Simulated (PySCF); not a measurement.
# GaHBr2 (SMILES [Br][GaH][Br]) at CAM-B3LYP/def2-SVP

What is the vertical singlet–triplet gap of GaHBr2 at CAM-B3LYP/def2-SVP? The job is set up through a Python script.

The calculation is run with PySCF 2.14.0.

7 further runs of the same task are left out: 4 that didn't finish, 3 set aside as unsound or not needed.

### Step 1. Starting point

GaHBr2: 4 atoms, total charge 0, spin state singlet. As SMILES, `[Br][GaH][Br]`. The coordinates come from a PBE0-D4/def2-TZVP relaxation.

Bond lengths: Br1–Ga2 2.274 Å, Ga2–Br3 2.274 Å, Ga2–H4 1.549 Å. Angles: Br1–Ga2–Br3 116.0°, Br1–Ga2–H4 122.0°, Br3–Ga2–H4 122.0°.

### Step 2. A single-point energy at CAM-B3LYP/def2-SVP

start.xyz reads:

```xyz
4
Br2GaH
Br    -2.066700     0.047400    -0.609100
Ga     0.130800     0.163600    -0.035600
Br     1.021500    -1.717900     0.879600
H      0.969900     1.446500    -0.255100
```

calc.py reads:

```python
# [Br][GaH][Br]
from pyscf import gto, dft

mol = gto.M(
    atom='start.xyz',
    spin=0,
    charge=0,
    basis='def2-svp',
    verbose=3,
    max_memory=1860,
)

mf = dft.RKS(mol)
mf.xc = 'cam-b3lyp'
mf.grids.level = 5
mf.conv_tol = 1e-10
mf.kernel()
if not mf.converged:
    mf = mf.newton().run(mf.mo_coeff, mf.mo_occ)

etot = mf.e_tot
print(f'total energy: {etot:.8f} hartree')
```

Run with:

```bash
$ OMP_NUM_THREADS=1 python calc.py
```

Standard output:

```text
converged SCF energy = -7073.36753085655
total energy: -7073.36753086 hartree
```

Run time: 23 s. Hardware: 1 thread of Intel Xeon Platinum 8488C (Sapphire Rapids), shared host; peak memory 0.55 GiB.

### Step 3. The triplet, same level

input.py reads:

```python
from pyscf import gto, dft

mol = gto.Mole()
mol.atom = 'Br -2.066700 0.047400 -0.609100; Ga 0.130800 0.163600 -0.035600; Br 1.021500 -1.717900 0.879600; H 0.969900 1.446500 -0.255100'
mol.verbose = 3
mol.max_memory = 1860
mol.spin = 2
mol.basis = 'def2-svp'
mol.build()

myscf = dft.UKS(mol)
myscf.xc = 'cam-b3lyp'
myscf.conv_tol = 1e-10
myscf.grids.level = 5
myscf.kernel()
if not myscf.converged:
    myscf = myscf.newton().run(myscf.mo_coeff, myscf.mo_occ)

etot = myscf.e_tot
print('Final energy', etot)
```

Run with:

```bash
$ OMP_NUM_THREADS=1 python input.py
```

Standard output:

```text
WARN: HOMO -0.0438671353113205 >= LUMO -0.34857434338502

WARN: HOMO -0.179151959258235 >= LUMO -0.240092583540887

WARN: HOMO -0.151066597929335 >= LUMO -0.229778891716727

WARN: HOMO -0.149119729966831 >= LUMO -0.224165608329326

WARN: HOMO -0.149657156538957 >= LUMO -0.221569094537515

WARN: HOMO -0.14939351287342 >= LUMO -0.221280392029319

WARN: HOMO -0.149365841050963 >= LUMO -0.221327866679891

WARN: HOMO -0.14912096041747 >= LUMO -0.221324684882493

WARN: HOMO -0.148938520437238 >= LUMO -0.221346146105465

WARN: HOMO -0.148884932368263 >= LUMO -0.221435327884045

WARN: HOMO -0.148865911747214 >= LUMO -0.221437851009689

WARN: HOMO -0.148854047688316 >= LUMO -0.221436660680159

WARN: HOMO -0.148857861739672 >= LUMO -0.221436995543871

WARN: HOMO -0.148858139336753 >= LUMO -0.221437115294838

WARN: HOMO -0.148858519070976 >= LUMO -0.221437345687549

WARN: HOMO -0.148857959712398 >= LUMO -0.221437419187315

WARN: HOMO -0.148859286991752 >= LUMO -0.221437308509312

WARN: HOMO -0.148859300804975 >= LUMO -0.221436990437489

WARN: HOMO -0.14885879503905 >= LUMO -0.22143651505622

WARN: HOMO -0.148858154935112 >= LUMO -0.221436521733275

WARN: HOMO -0.148857886284517 >= LUMO -0.221436682084097

WARN: HOMO -0.148857506497698 >= LUMO -0.221436764422095

WARN: HOMO -0.148857317924938 >= LUMO -0.221436992458921

WARN: HOMO -0.148857245228537 >= LUMO -0.221437050926722

WARN: HOMO -0.148857062641702 >= LUMO -0.221437076833234

WARN: HOMO -0.148857405422146 >= LUMO -0.221436983608266

WARN: HOMO -0.14885728093213 >= LUMO -0.221436933319509

WARN: HOMO -0.148857334300807 >= LUMO -0.221436896907494

WARN: HOMO -0.14885737654545 >= LUMO -0.221436976006693

converged SCF energy = -7073.1491838625  <S^2> = 2.0139265  2S+1 = 3.00927
Final energy -7073.149183862498
```

It took 78 s on 1 thread of Intel Xeon Platinum 8488C (Sapphire Rapids), shared host; peak memory 0.57 GiB.

### Step 4. Results

Level: CAM-B3LYP/def2-SVP.

| quantity | value |
| --- | --- |
| singlet: total energy | -7073.36753 Eh |
| singlet: dipole moment | 1.41 D |
| singlet: HOMO energy | -9.63 eV |
| singlet: LUMO energy | -0.82 eV |
| singlet: HOMO–LUMO gap | 8.81 eV |
| triplet: total energy | -7073.14918 Eh |
| triplet: dipole moment | 0.71 D |
| triplet: HOMO energy (highest over α and β) | -4.05 eV |
| triplet: ⟨S²⟩ | 2.014 |
| vertical energy of the triplet above the singlet | 5.942 eV |

What this shows: At this shape the triplet lies 5.94 eV (137 kcal/mol) above the singlet. Mulliken charges (singlet) run from -0.19 on Br1 to +0.45 on Ga2.
